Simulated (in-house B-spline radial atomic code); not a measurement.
# Mt: excited configurations, part 2 of 2

Aim: the energies of several excited configurations of Mt above a reference configuration, each from its own self-consistent run.

Calculated with an in-house B-spline radial atomic code; scalar-relativistic (X2C) CAM-B3LYP, spin-polarised. Aim: the energies of several excited configurations of Mt above a reference configuration, each from its own self-consistent run. The steps go on from the part before.

### 5 Configuration [Xe] 4f14 5d10 5f14 6s2 6p5 6d7 7s2 8d1

The run's settings:

```ini
Z = 109
electrons = 109.0
configuration = [Xe] 4f14 5d10 5f14 6s2 6p5 6d7 7s2 8d1
hamiltonian = x2c
method = camb3lyp
spin_polarised = True
nucleus = fermi
rms_radius = 6.019619753085271
mass_number = 277
atomic_mass = 277.153525
speed_of_light = 137.035999084
exact_exchange = averaged over the configuration
```

Results of the run:

```text
{
  "status": "converged",
  "scf [iteration, energy, orbital gradient]": [
    [1, -43679.0455446, 2.83],
    [2, -43683.7815105, 0.364],
    [3, -43684.6959955, 0.107],
    [4, -43684.7327601, 0.0457],
    [5, -43684.7361604, 0.0103],
    [6, -43684.7365481, 0.00244],
    [7, -43684.7366269, 0.000785],
    [8, -43684.7366434, 6.38e-05],
    [9, -43684.7366436, 9.48e-06],
    [10, -43684.7366436, 1.57e-06],
    [11, -43684.7366436, 5.42e-08]
  ],
  "energy [hartree]": {"total": -43684.7366436, "kinetic": 60578.0796332, "nuclear": -119368.100918, "coulomb": 15785.0499971, "exact_exchange": -134.935559204, "xc": -544.829796731},
  "orbitals [hartree, bohr; first row names the columns]": [
    ["name", "occ", "eps", "<r>"],
    ["1s up", 1.0, -6528.4428, 0.0092867],
    ["1s down", 1.0, -6528.4391, 0.0092867],
    ["2s up", 1.0, -1311.8256, 0.042105],
    ["2s down", 1.0, -1311.8191, 0.042105],
    ["2p up", 3.0, -1020.9236, 0.041879],
    ["2p down", 3.0, -1020.9159, 0.041879],
    ["3s up", 1.0, -349.85773, 0.11196],
    ["3s down", 1.0, -349.85386, 0.11196],
    ["3p up", 3.0, -271.55674, 0.11981],
    ["3p down", 3.0, -271.55243, 0.11981],
    ["3d up", 5.0, -214.78291, 0.11185],
    ["3d down", 5.0, -214.77765, 0.11185],
    ["4s up", 1.0, -98.917924, 0.24069],
    ["4s down", 1.0, -98.909874, 0.2407],
    ["4p up", 3.0, -73.35028, 0.26582],
    ["4p down", 3.0, -73.342529, 0.26582],
    ["4d up", 5.0, -52.000184, 0.2769],
    ["4d down", 5.0, -51.992066, 0.2769],
    ["5s up", 1.0, -25.291512, 0.47986],
    ["5s down", 1.0, -25.272934, 0.47993],
    ["5p up", 3.0, -16.791146, 0.54748],
    ["5p down", 3.0, -16.774045, 0.54763],
    ["4f up", 7.0, -32.695836, 0.26417],
    ["4f down", 7.0, -32.689603, 0.26416],
    ["5d up", 5.0, -9.1799481, 0.62629],
    ["5d down", 5.0, -9.162279, 0.62581],
    ["5f up", 7.0, -2.4258477, 0.77591],
    ["5f down", 7.0, -2.3958683, 0.7707],
    ["6s up", 1.0, -4.7267735, 1.0043],
    ["6s down", 1.0, -4.6339833, 0.99824],
    ["6p up", 3.0, -2.4961937, 1.2447],
    ["6p down", 2.0, -2.38187, 1.2384],
    ["6d up", 5.0, -0.6695595, 1.8116],
    ["6d down", 2.0, -0.58002798, 1.8714],
    ["7s up", 1.0, -0.65150629, 2.483],
    ["7s down", 1.0, -0.5971925, 2.5685],
    ["8d up", 1.0, -0.028628231, 19.891]
  ],
  "sum_r [bohr^k]": {"-1": 1184.352, "1": 78.2474, "2": 520.1449},
  "energy_minus_base [hartree]": 2.05916862
}
```

It took 18 s on 1 thread, shared host.

Radial density 4πr²n(r) and radial functions P(r) = rR(r):

```tsv
r (bohr)	4πr²n	6p down	6d down	8d up
0.00215	160.7	0.0237	0.0002	0.0000
0.00371	191.2	0.0477	0.0008	0.0001
0.00641	181.8	0.0930	0.0030	0.0002
0.0111	145.5	0.1649	0.0111	0.0008
0.0191	173.4	0.2317	0.0368	0.0028
0.0330	227.0	0.1723	0.1018	0.0077
0.0571	176.0	-0.1359	0.1910	0.0145
0.0986	223.1	-0.2725	0.1240	0.0094
0.170	151.3	0.3089	-0.2099	-0.0160
0.294	126.2	0.0248	-0.0792	-0.0059
0.508	69.87	-0.5210	0.3998	0.0302
0.878	33.05	0.8410	-0.2780	-0.0225
1.52	10.68	0.8087	-0.8236	-0.0537
2.62	2.535	0.1359	-0.4753	0.0226
4.53	0.1566	0.0042	-0.1003	0.1407
7.82	0.02515	0.0000	-0.0049	0.1575
13.5	0.008901	0.0000	0.0000	-0.0943
23.3	0.06060	0.0000	0.0000	-0.2462
40.3	0.0008828	0.0000	0.0000	-0.0297
69.6	1.256e-08	0.0000	0.0000	-0.0001
```

On the record's full grid the radial density has clear maxima near r = 0.0049, 0.033, 0.099, 0.22, 18 bohr.

### 6 Configuration [Rn] 5f14 6d7 7s1 8d1

Settings: those of step 5 with these lines changed.

```diff
@@ -2,3 +2,3 @@
 electrons = 109.0
-configuration = [Xe] 4f14 5d10 5f14 6s2 6p5 6d7 7s2 8d1
+configuration = [Rn] 5f14 6d7 7s1 8d1
 hamiltonian = x2c
```

Results of the run:

```text
{
  "status": "converged",
  "scf [iteration, energy, orbital gradient]": [
    [1, -43680.6000829, 2.83],
    [2, -43685.0382389, 0.378],
    [3, -43686.384328, 0.104],
    [4, -43686.4344053, 0.0457],
    [5, -43686.4376299, 0.0113],
    [6, -43686.4381123, 0.00375],
    [7, -43686.4384726, 0.001],
    [8, -43686.4385049, 7.46e-05],
    [9, -43686.4385051, 9.67e-06],
    [10, -43686.4385051, 2.04e-06],
    [11, -43686.4385051, 6.7e-08]
  ],
  "energy [hartree]": {"total": -43686.4385051, "kinetic": 60579.7884646, "nuclear": -119389.361395, "coulomb": 15803.3542326, "exact_exchange": -135.173126325, "xc": -545.046680852},
  "orbitals [hartree, bohr; first row names the columns]": [
    ["name", "occ", "eps", "<r>"],
    ["1s up", 1.0, -6528.241, 0.0092867],
    ["1s down", 1.0, -6528.2397, 0.0092867],
    ["2s up", 1.0, -1311.637, 0.042105],
    ["2s down", 1.0, -1311.6323, 0.042105],
    ["2p up", 3.0, -1020.734, 0.041879],
    ["2p down", 3.0, -1020.7298, 0.041879],
    ["3s up", 1.0, -349.67633, 0.11196],
    ["3s down", 1.0, -349.6744, 0.11196],
    ["3p up", 3.0, -271.37528, 0.11981],
    ["3p down", 3.0, -271.3736, 0.11981],
    ["3d up", 5.0, -214.60187, 0.11185],
    ["3d down", 5.0, -214.59869, 0.11185],
    ["4s up", 1.0, -98.73675, 0.24069],
    ["4s down", 1.0, -98.732397, 0.2407],
    ["4p up", 3.0, -73.169229, 0.26582],
    ["4p down", 3.0, -73.165576, 0.26582],
    ["4d up", 5.0, -51.819284, 0.2769],
    ["4d down", 5.0, -51.814637, 0.2769],
    ["5s up", 1.0, -25.11036, 0.47988],
    ["5s down", 1.0, -25.100298, 0.47991],
    ["5p up", 3.0, -16.610505, 0.5475],
    ["5p down", 3.0, -16.601597, 0.54753],
    ["4f up", 7.0, -32.515572, 0.26417],
    ["4f down", 7.0, -32.512138, 0.26417],
    ["5d up", 5.0, -8.9996663, 0.62638],
    ["5d down", 5.0, -8.9903421, 0.62633],
    ["6s up", 1.0, -4.5552766, 1.0078],
    ["6s down", 1.0, -4.5162298, 1.0038],
    ["6p up", 3.0, -2.3483916, 1.2588],
    ["6p down", 3.0, -2.2708685, 1.2458],
    ["5f up", 7.0, -2.2498057, 0.7785],
    ["5f down", 7.0, -2.2342093, 0.77467],
    ["6d up", 5.0, -0.5849774, 1.8983],
    ["6d down", 2.0, -0.51048897, 1.9326],
    ["7s up", 1.0, -0.61822912, 2.5505],
    ["8d up", 1.0, -0.028162011, 20.328]
  ],
  "sum_r [bohr^k]": {"-1": 1184.542, "1": 78.09965, "2": 536.9445},
  "energy_minus_base [hartree]": 0.357307139
}
```

Run time: 18 s. Hardware: 1 thread, shared host.

### 7 Configuration [Xe] 4f14 5d10 5f14 6s2 6p5 6d8 7s2

Settings: those of step 6 with these lines changed.

```diff
@@ -2,3 +2,3 @@
 electrons = 109.0
-configuration = [Rn] 5f14 6d7 7s1 8d1
+configuration = [Xe] 4f14 5d10 5f14 6s2 6p5 6d8 7s2
 hamiltonian = x2c
```

Results of the run:

```text
{
  "status": "converged",
  "scf [iteration, energy, orbital gradient]": [
    [1, -43679.3029509, 2.83],
    [2, -43683.7483967, 0.373],
    [3, -43684.9995694, 0.104],
    [4, -43685.0586604, 0.0462],
    [5, -43685.0615483, 0.0122],
    [6, -43685.0621958, 0.00543],
    [7, -43685.0631244, 0.00109],
    [8, -43685.0631721, 9.36e-05],
    [9, -43685.0631725, 1.84e-05],
    [10, -43685.0631725, 2.66e-06],
    [11, -43685.0631725, 1.25e-07]
  ],
  "energy [hartree]": {"total": -43685.0631725, "kinetic": 60578.0753513, "nuclear": -119402.740668, "coulomb": 15819.6662661, "exact_exchange": -135.041557844, "xc": -545.022564508},
  "orbitals [hartree, bohr; first row names the columns]": [
    ["name", "occ", "eps", "<r>"],
    ["1s up", 1.0, -6528.1221, 0.0092867],
    ["1s down", 1.0, -6528.1184, 0.0092867],
    ["2s up", 1.0, -1311.5021, 0.042105],
    ["2s down", 1.0, -1311.4971, 0.042105],
    ["2p up", 3.0, -1020.6, 0.041879],
    ["2p down", 3.0, -1020.5939, 0.041879],
    ["3s up", 1.0, -349.53523, 0.11196],
    ["3s down", 1.0, -349.53192, 0.11196],
    ["3p up", 3.0, -271.2343, 0.11981],
    ["3p down", 3.0, -271.23058, 0.11981],
    ["3d up", 5.0, -214.46002, 0.11185],
    ["3d down", 5.0, -214.45596, 0.11185],
    ["4s up", 1.0, -98.595213, 0.24069],
    ["4s down", 1.0, -98.588613, 0.2407],
    ["4p up", 3.0, -73.027708, 0.26582],
    ["4p down", 3.0, -73.021255, 0.26582],
    ["4d up", 5.0, -51.67744, 0.2769],
    ["4d down", 5.0, -51.671025, 0.27689],
    ["5s up", 1.0, -24.967884, 0.47987],
    ["5s down", 1.0, -24.952893, 0.47993],
    ["5p up", 3.0, -16.467746, 0.54748],
    ["5p down", 3.0, -16.453956, 0.54761],
    ["4f up", 7.0, -32.373341, 0.26417],
    ["4f down", 7.0, -32.368359, 0.26416],
    ["5d up", 5.0, -8.8564435, 0.62627],
    ["5d down", 5.0, -8.8422019, 0.62583],
    ["5f up", 7.0, -2.1017814, 0.7759],
    ["5f down", 7.0, -2.0775007, 0.77193],
    ["6s up", 1.0, -4.3992961, 1.0044],
    ["6s down", 1.0, -4.3205788, 0.99991],
    ["6p up", 3.0, -2.169605, 1.2482],
    ["6p down", 2.0, -2.0823264, 1.2446],
    ["6d up", 5.0, -0.36858192, 1.8985],
    ["6d down", 3.0, -0.30316586, 1.9742],
    ["7s up", 1.0, -0.39351551, 2.6485],
    ["7s down", 1.0, -0.35775184, 2.7365]
  ],
  "sum_r [bohr^k]": {"-1": 1184.668, "1": 61.33758, "2": 82.24341},
  "energy_minus_base [hartree]": 1.73263969
}
```

Run time: 4.7 s. Hardware: 1 thread, shared host.

### 8 Run with [Rn] 5f14 6d7 7s1 7f1

Settings: those of step 7 with these lines changed.

```diff
@@ -2,3 +2,3 @@
 electrons = 109.0
-configuration = [Xe] 4f14 5d10 5f14 6s2 6p5 6d8 7s2
+configuration = [Rn] 5f14 6d7 7s1 7f1
 hamiltonian = x2c
```

Results of the run:

```text
{
  "status": "converged",
  "scf [iteration, energy, orbital gradient]": [
    [1, -43680.5888489, 2.83],
    [2, -43685.0341112, 0.378],
    [3, -43686.3741821, 0.104],
    [4, -43686.4227612, 0.0457],
    [5, -43686.4260498, 0.0111],
    [6, -43686.426513, 0.00354],
    [7, -43686.4268168, 0.000983],
    [8, -43686.4268468, 7.17e-05],
    [9, -43686.426847, 9.53e-06],
    [10, -43686.426847, 1.8e-06],
    [11, -43686.426847, 1.41e-07]
  ],
  "energy [hartree]": {"total": -43686.426847, "kinetic": 60579.7779348, "nuclear": -119387.124012, "coulomb": 15801.1344651, "exact_exchange": -135.17300445, "xc": -545.042230494},
  "orbitals [hartree, bohr; first row names the columns]": [
    ["name", "occ", "eps", "<r>"],
    ["1s up", 1.0, -6528.2616, 0.0092867],
    ["1s down", 1.0, -6528.2602, 0.0092867],
    ["2s up", 1.0, -1311.6576, 0.042105],
    ["2s down", 1.0, -1311.6529, 0.042105],
    ["2p up", 3.0, -1020.7545, 0.041879],
    ["2p down", 3.0, -1020.7504, 0.041879],
    ["3s up", 1.0, -349.69688, 0.11196],
    ["3s down", 1.0, -349.69494, 0.11196],
    ["3p up", 3.0, -271.39583, 0.11981],
    ["3p down", 3.0, -271.39414, 0.11981],
    ["3d up", 5.0, -214.62241, 0.11185],
    ["3d down", 5.0, -214.61924, 0.11185],
    ["4s up", 1.0, -98.757288, 0.24069],
    ["4s down", 1.0, -98.752942, 0.2407],
    ["4p up", 3.0, -73.189766, 0.26582],
    ["4p down", 3.0, -73.18612, 0.26582],
    ["4d up", 5.0, -51.839819, 0.2769],
    ["4d down", 5.0, -51.835181, 0.2769],
    ["5s up", 1.0, -25.130887, 0.47988],
    ["5s down", 1.0, -25.120841, 0.47991],
    ["5p up", 3.0, -16.63103, 0.5475],
    ["5p down", 3.0, -16.622138, 0.54753],
    ["4f up", 7.0, -32.536109, 0.26417],
    ["4f down", 7.0, -32.532681, 0.26417],
    ["5d up", 5.0, -9.0201894, 0.62638],
    ["5d down", 5.0, -9.0108817, 0.62633],
    ["6s up", 1.0, -4.5757628, 1.0078],
    ["6s down", 1.0, -4.5367811, 1.0038],
    ["6p up", 3.0, -2.3688345, 1.2588],
    ["6p down", 3.0, -2.2914229, 1.2458],
    ["5f up", 7.0, -2.2703185, 0.77849],
    ["5f down", 7.0, -2.2547492, 0.77467],
    ["6d up", 5.0, -0.60533747, 1.8977],
    ["6d down", 2.0, -0.53087885, 1.9306],
    ["7s up", 1.0, -0.63844405, 2.5479],
    ["7f up", 1.0, -0.018442583, 29.638]
  ],
  "sum_r [bohr^k]": {"-1": 1184.521, "1": 87.3999, "2": 1058.353},
  "energy_minus_base [hartree]": 0.368965255
}
```

Wall time 18 s (1 thread, shared host).

### 9 All configurations in order

What follows sums up all 2 parts.

| net move | configuration | 2|M_S|+1 | energy above the reference (eV) | largest <r> (bohr) |
| --- | --- | --- | --- | --- |
| 7s → 8d | [Rn] 5f14 6d7 7s1 8d1 | 6 | 9.723 | 20.3 |
| 7s → 7f | [Rn] 5f14 6d7 7s1 7f1 | 6 | 10.040 | 29.6 |
| 6p → 6d | [Xe] 4f14 5d10 5f14 6s2 6p5 6d8 7s2 | 4 | 47.148 | 2.74 |
| 6p → 8s | [Xe] 4f14 5d10 5f14 6s2 6p5 6d7 7s2 8s1 | 6 | 54.145 | 7.66 |
| 6p → 8d | [Xe] 4f14 5d10 5f14 6s2 6p5 6d7 7s2 8d1 | 6 | 56.033 | 19.9 |
| 5d → 6d | [Xe] 4f14 5d9 5f14 6s2 6p6 6d8 7s2 | 4 | 230.95 | 2.72 |

What this shows: The energies run from 9.723 eV (7s → 8d) to 230.95 eV (5d → 6d). 4 of them lie more than 60 % above minus the reference's highest level (7.589 eV), in the range where a state can decay by emitting an electron. Two partly filled shells share a symmetry and can mix in the average, which may lower the energy, for: 5d → 6d. The reference has 2|M_S|+1 = 4; 4 of the configurations differ from it in spin. These are spherical averages at the typed spins, not spectroscopic levels.
